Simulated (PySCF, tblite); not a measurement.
# C4H7FSeSi: geometry, infrared bands and NMR shifts

Aim: predict the infrared bands and NMR shifts of C4H7FSeSi (`C#C[Si@@H](F)[Se]CC`).

Programs: tblite 0.8.0 and PySCF 2.14.0, with density-fitted response routines of our own. Each step states its level of theory. These are calculated values for one molecule in the gas phase, unless marked as measured. Atoms are numbered from 0 throughout.

### 1 Starting geometry

14 atoms, charge 0, multiplicity 1; geometry from: force field or distance geometry start.

Bonds of the start (Å): C0–C1 1.21, C1–Si2 1.81, Si2–F3 1.69, Si2–Se4 2.26, Se4–C5 1.93, C5–C6 1.51, C0–H7 1.08, Si2–H8 1.47, C5–H9 1.12, C5–H10 1.11, C6–H11 1.12, C6–H12 1.10, C6–H13 1.11.

### 2 Relaxing the molecule with GFN2-xTB

The job: settings as JSON, then the geometry in Å.

```
{"job": {"kind": "relax", "xc": "GFN2-xTB", "basis": "xTB"}, "charge": 0, "multiplicity": 1}
C      3.035900     1.527500    -0.079100
C      2.447000     0.490800     0.152100
Si     1.601900    -1.063600     0.552500
F      2.655300    -1.960400     1.518600
Se    -0.218900    -0.619400     1.810200
C     -1.887400    -0.477200     0.845800
C     -1.894500     0.585400    -0.225500
H      3.552600     2.449800    -0.284200
H      1.348200    -1.877500    -0.638900
H     -2.656500    -0.197300     1.605100
H     -2.232700    -1.438400     0.414100
H     -2.348800     0.174000    -1.157000
H     -0.888600     0.982000    -0.408800
H     -2.514400     1.423800     0.153000
```

Run with:

```
OMP_NUM_THREADS=1 python probes_run.py task.json out
```

This one command runs all jobs of the session in turn.

What it wrote:

```text
step      E/eV     max force
  0    -591.95403    2.117
  1    -592.07861    3.306
  2    -592.07651    3.884
  3    -592.17696    0.502
  4    -592.19393    0.395
  5    -592.23273    0.717
  6    -592.24489    0.459
  7    -592.25410    0.225
  8    -592.25876    0.192
  9    -592.26384    0.256
 10    -592.26871    0.227
 11    -592.27485    0.273
 12    -592.28168    0.305
 13    -592.29023    0.350
 14    -592.30123    0.400
 15    -592.31380    0.451
 16    -592.32514    0.367
 17    -592.33456    0.227
 18    -592.34240    0.239
 19    -592.35103    0.283
 20    -592.36349    0.397
 21    -592.37907    0.381
 22    -592.39288    0.291
 23    -592.40008    0.178
 24    -592.40378    0.172
 25    -592.40732    0.231
 26    -592.41095    0.205
 27    -592.41413    0.167
 28    -592.41683    0.206
 29    -592.41959    0.159
 30    -592.42301    0.165
 31    -592.42672    0.160
 32    -592.42924    0.111
 33    -592.43108    0.116
 34    -592.43287    0.119
 35    -592.43471    0.114
 36    -592.43644    0.124
 37    -592.43822    0.109
 38    -592.44033    0.124
 39    -592.44297    0.152
 40    -592.44567    0.118
 41    -592.44771    0.113
 42    -592.44960    0.125
 43    -592.45226    0.192
 44    -592.45493    0.212
 45    -592.45747    0.154
 46    -592.45887    0.094
 47    -592.45973    0.068
 48    -592.46047    0.097
 49    -592.46165    0.108
 50    -592.46277    0.076
 51    -592.46358    0.069
 52    -592.46412    0.061
 53    -592.46478    0.070
 54    -592.46557    0.096
 55    -592.46633    0.083
 56    -592.46703    0.078
 57    -592.46773    0.076
 58    -592.46832    0.060
 59    -592.46887    0.065
 60    -592.46956    0.066
 61    -592.47016    0.076
 62    -592.47066    0.064
 63    -592.47106    0.046
 64    -592.47138    0.042
 65    -592.47168    0.044
 66    -592.47200    0.053
 67    -592.47230    0.046
 68    -592.47252    0.033
 69    -592.47268    0.046
 70    -592.47282    0.037
 71    -592.47309    0.033
 72    -592.47332    0.033
 73    -592.47348    0.024
 74    -592.47355    0.024
 75    -592.47360    0.020
 76    -592.47367    0.019
 77    -592.47376    0.029
 78    -592.47389    0.033
 79    -592.47402    0.032
 80    -592.47416    0.038
 81    -592.47435    0.039
 82    -592.47466    0.050
 83    -592.47513    0.066
 84    -592.47571    0.062
 85    -592.47630    0.051
 86    -592.47683    0.051
 87    -592.47727    0.064
 88    -592.47793    0.077
 89    -592.47924    0.087
 90    -592.48114    0.106
 91    -592.48306    0.118
 92    -592.48480    0.094
 93    -592.48599    0.073
 94    -592.48560    0.137
 95    -592.48700    0.065
 96    -592.48736    0.048
 97    -592.48801    0.112
 98    -592.48813    0.029
 99    -592.48823    0.022
100    -592.48828    0.015
101    -592.48832    0.012
102    -592.48835    0.016
103    -592.48839    0.017
104    -592.48843    0.026
105    -592.48846    0.017
106    -592.48848    0.015
107    -592.48850    0.011
108    -592.48853    0.014
109    -592.48855    0.015
110    -592.48858    0.013
111    -592.48861    0.014
112    -592.48864    0.016
113    -592.48870    0.023
114    -592.48878    0.030
115    -592.48889    0.034
116    -592.48902    0.035
117    -592.48915    0.029
118    -592.48928    0.026
119    -592.48937    0.025
120    -592.48945    0.024
121    -592.48954    0.019
122    -592.48963    0.018
123    -592.48970    0.018
124    -592.48974    0.012
125    -592.48977    0.011
126    -592.48979    0.011
127    -592.48982    0.014
128    -592.48985    0.016
129    -592.48988    0.014
130    -592.48995    0.017
131    -592.49005    0.028
132    -592.49021    0.041
133    -592.49040    0.047
134    -592.49059    0.047
135    -592.49077    0.047
136    -592.49098    0.049
137    -592.49131    0.057
138    -592.49174    0.053
139    -592.49201    0.044
140    -592.49141    0.128
141    -592.49222    0.027
142    -592.49224    0.013
143    -592.49227    0.013
144    -592.49230    0.012
145    -592.49232    0.012
146    -592.49234    0.008
```

The steps of the relaxation: (not every step is listed) (the energy doesn't fall at every step)

```csv
step,energy from step 0 (eV),largest force (eV/Å)
0,0.0000,2.1170
1,-0.1246,3.3061
2,-0.1225,3.8845
3,-0.2229,0.5022
4,-0.2399,0.3950
5,-0.2787,0.7168
6,-0.2909,0.4592
7,-0.3001,0.2253
8,-0.3047,0.1919
21,-0.4250,0.3815
34,-0.4788,0.1187
47,-0.5057,0.0678
60,-0.5155,0.0661
73,-0.5195,0.0244
86,-0.5228,0.0508
99,-0.5342,0.0218
112,-0.5346,0.0157
125,-0.5357,0.0114
138,-0.5377,0.0529
141,-0.5382,0.0271
142,-0.5382,0.0129
143,-0.5382,0.0130
144,-0.5383,0.0122
145,-0.5383,0.0122
146,-0.5383,0.0079
```

Close pairs (by a distance rule), those that changed most:

```csv
bond,before (Å),after (Å),change (Å)
Si2–F3,1.687,1.605,-0.083
Se4–C5,1.932,1.982,+0.049
C1–Si2,1.814,1.849,+0.035
C6–H11,1.115,1.089,-0.026
C5–H9,1.116,1.091,-0.026
C0–H7,1.077,1.052,-0.024
C6–H13,1.109,1.088,-0.021
C5–H10,1.109,1.091,-0.018
```

The next job starts from the end point, and lists it.

### 3 Vibrational analysis with GFN2-xTB

The job: settings as JSON, then the geometry in Å.

```
{"job": {"kind": "ir", "xc": "GFN2-xTB", "basis": "xTB"}, "charge": 0, "multiplicity": 1}
C      2.440498     1.476369    -0.356778
C      2.069710     0.423100     0.089037
Si     1.421635    -1.152740     0.807518
F      2.544493    -1.708288     1.810211
Se    -0.434053    -0.861217     2.081223
C     -1.725954    -0.551639     0.610902
C     -1.536727     0.786240    -0.074040
H      2.786627     2.389223    -0.749827
H      1.246579    -2.173941    -0.214537
H     -2.707382    -0.612710     1.082998
H     -1.621547    -1.380994    -0.089999
H     -2.306656     0.921481    -0.832044
H     -0.561484     0.847458    -0.553591
H     -1.616418     1.597186     0.646786
```

What it wrote:

```text
mode    cm-1     km/mol
  1      26.3      0.12
  2      69.8      0.12
  3      83.9      0.67
  4     115.3      1.64
  5     141.8      6.36
  6     168.8      3.60
  7     230.7      0.38
  8     259.7      7.13
  9     277.0     12.26
 10     295.2     24.05
 11     381.9     56.03
 12     530.7      4.66
 13     616.0     88.47
 14     620.7    210.65
 15     679.9     48.97
 16     688.3     32.28
 17     688.8    266.35
 18     764.7      8.50
 19     835.3    229.12
 20     999.9      0.18
 21    1007.2      8.71
 22    1073.5      1.61
 23    1223.5      2.84
 24    1233.9     44.97
 25    1408.8      6.38
 26    1443.2      0.15
 27    1487.3      6.14
 28    1493.1      2.42
 29    2205.8     44.76
 30    2297.9    238.47
 31    2962.3     19.20
 32    2977.8     12.44
 33    3017.7     34.56
 34    3029.5     18.89
 35    3036.8     12.01
 36    3356.3      0.07
```

The strongest bands and the atoms that carry them (share of the mass-weighted mode):

```csv
cm⁻¹,km/mol,atoms
382,56.0,"Si2 62 %, Se4 22 %"
616,88.5,H8 84 %
621,210.7,H8 83 %
680,49.0,"H7 48 %, C0 20 %, Si2 18 %"
689,266.4,"H7 33 %, Si2 28 %, C0 17 %, H8 11 %"
835,229.1,"F3 53 %, Si2 44 %"
1234,45.0,"H9 43 %, H10 28 %, C5 17 %"
2298,238.5,H8 97 %
```

### 4 Shielding tensors: PBE0/pcSseg-1

Settings changed since step 3:

```diff
@@ -1,2 +1,2 @@
-{"job": {"kind": "ir", "xc": "GFN2-xTB", "basis": "xTB"}, "charge": 0, "multiplicity": 1}
+{"job": {"kind": "nmr", "xc": "PBE0", "basis": "pcSseg-1"}, "charge": 0, "multiplicity": 1}
 C      2.440498     1.476369    -0.356778
```

With the program's defaults for keys left out, this is: GIAO PBE0/pcSseg-1 NMR shielding, non-relativistic, gas phase.

What it wrote:

```text
coarse grid: 57072 points
cycle   1  E = -2946.4740767778  dE = -3.915e-01  |g| = 9.032e-01  |ddm| = 3.598e+00
cycle   2  E = -2946.4238501311  dE =  5.023e-02  |g| = 9.552e-01  |ddm| = 1.213e+00
cycle   3  E = -2946.5574498185  dE = -1.336e-01  |g| = 2.188e-01  |ddm| = 7.866e-01
cycle   4  E = -2946.5639527469  dE = -6.503e-03  |g| = 4.492e-02  |ddm| = 1.589e-01
cycle   5  E = -2946.5642950839  dE = -3.423e-04  |g| = 1.521e-02  |ddm| = 4.951e-02
cycle   6  E = -2946.5643445734  dE = -4.949e-05  |g| = 7.892e-03  |ddm| = 1.620e-02
cycle   7  E = -2946.5643596901  dE = -1.512e-05  |g| = 1.273e-03  |ddm| = 5.778e-03
cycle   8  E = -2946.5643600400  dE = -3.499e-07  |g| = 5.444e-04  |ddm| = 1.636e-03
final grid: 119040 points
cycle   9  E = -2946.5644170258  dE =  4.412e-08  |g| = 8.499e-04  |ddm| = 2.859e-03
cycle  10  E = -2946.5644166737  dE =  3.522e-07  |g| = 1.448e-03  |ddm| = 1.825e-03
cycle  11  E = -2946.5644172012  dE = -5.276e-07  |g| = 2.277e-04  |ddm| = 1.140e-03
cycle  12  E = -2946.5644172144  dE = -1.315e-08  |g| = 1.755e-05  |ddm| = 1.600e-04
cycle  13  E = -2946.5644172145  dE = -8.276e-11  |g| = 4.964e-06  |ddm| = 2.357e-05
converged SCF energy = -2946.5644172145

GIAO shielding tensors (ppm)
atom      isotropic    diamagn.    paramagn.     s11        s22        s33       span
  0 C       81.186     258.703    -177.517      4.174      7.669    231.715    227.541
  1 C       94.585     261.763    -167.178     -8.848      3.184    289.419    298.268
  2 Si     350.627     875.557    -524.930    303.414    344.755    403.712    100.298
  3 F      358.838     462.046    -103.208    332.469    364.942    379.104     46.634
  4 Se    1844.394    3001.642   -1157.248   1518.298   1725.658   2289.227    770.929
  5 C      161.041     248.750     -87.709    138.645    165.726    178.751     40.107
  6 C      164.218     249.963     -85.745    148.378    160.012    184.266     35.888
  7 H       29.351      32.226      -2.875     24.500     24.890     38.663     14.162
  8 H       25.834      28.420      -2.586     22.706     23.499     31.297      8.591
  9 H       29.286      29.608      -0.322     22.354     27.857     37.648     15.295
 10 H       28.895      31.256      -2.361     22.734     27.743     36.208     13.474
 11 H       30.305      30.154       0.151     25.093     27.054     38.767     13.674
 12 H       29.844      33.341      -3.496     23.434     30.500     35.597     12.163
 13 H       30.187      31.200      -1.013     26.595     28.414     35.553      8.958
```

Run time: 54 s. Hardware: 1 thread of Arm Neoverse N1, shared host; peak memory 0.77 GiB.

Shifts follow as δ = σ(reference) − σ, with reference shieldings (ppm) from runs at the same level and on the same kind of geometry: 1H TMS 31.72, 13C TMS 186.9, 29Si TMS 349.2, 19F CFCl3 170.9, 77Se Me2Se 1758. The references are single molecules in the gas phase, so shifts against H2O, NH3, PH3, H3PO4 or CFCl3 are not on the usual liquid scales and can be off by tens of ppm. Atoms listed in one row are averaged.

```csv
atoms,environment,σ (ppm),δ (ppm)
C0,terminal alkyne carbon,81.2,105.7
C1,alkyne carbon,94.6,92.3
C5,sp3 CH2 bonded to Se,161.0,25.9
C6,methyl carbon,164.2,22.7
H8,"hydrogen on a silicon bonded to C, F, Se",25.83,5.88
H10,hydrogen on an sp3 CH2 bonded to Se,28.90,2.82
H9,hydrogen on an sp3 CH2 bonded to Se,29.29,2.43
H7,hydrogen on a terminal alkyne carbon,29.35,2.37
"H11, H12, H13",hydrogen on a methyl carbon,30.11,1.61
Si2,"silicon bonded to C, F, Se, H",350.6,-1.5
F3,fluorine bonded to Si,358.8,-187.9
Se4,"selenium bonded to C, Si",1844,-86
```

The run also stored atomic charges by several schemes (e):

```csv
atoms,Mulliken,IAO,Hirshfeld,ESP fit
C0,-0.15,-0.16,-0.06,-0.43
C1,-0.21,-0.36,-0.16,0.02
Si2,1.04,1.10,0.40,0.35
F3,-0.41,-0.53,-0.20,-0.20
Se4,-0.35,-0.11,-0.04,-0.17
C5,-0.35,-0.35,-0.07,-0.26
C6,-0.26,-0.42,-0.13,0.03
```

Mayer bond orders: C0–C1 2.53, C1–Si2 0.89, Si2–F3 0.95, Si2–Se4 0.95, Se4–C5 1.02, C5–C6 1.02.

### 5 Outcome

```
                                                              quantity                             value
                             strongest single infrared mode (GFN2-xTB)              689 cm⁻¹, 266 km/mol
                                          zero-point energy (GFN2-xTB)                     59.7 kcal/mol
                                13C shifts against TMS (PBE0/pcSseg-1)       105.7, 92.3, 25.9, 22.7 ppm
1H shifts against TMS (PBE0/pcSseg-1, means over atoms taken as alike)  5.88, 2.82, 2.43, 2.37, 1.61 ppm
                               29Si shifts against TMS (PBE0/pcSseg-1)                          -1.5 ppm
                              19F shifts against CFCl3 (PBE0/pcSseg-1)                        -187.9 ppm
                             77Se shifts against Me2Se (PBE0/pcSseg-1)                           -86 ppm
```

Over 146 steps the energy fell by 0.538 eV; of the close pairs, Si2–F3 changed most, 1.687 to 1.605 Å. No mode is imaginary among the 36: a minimum at this level. GFN2-xTB is a fitted tight-binding method: band positions and strengths are rough. Its intensities can rank the bands wrongly. At PBE0/pcSseg-1: The largest span, 771 ppm, is at Se4, where the paramagnetic term is -1157 ppm. Spin-orbit coupling is left out, which matters for shieldings and couplings at and beside the heavy atoms.
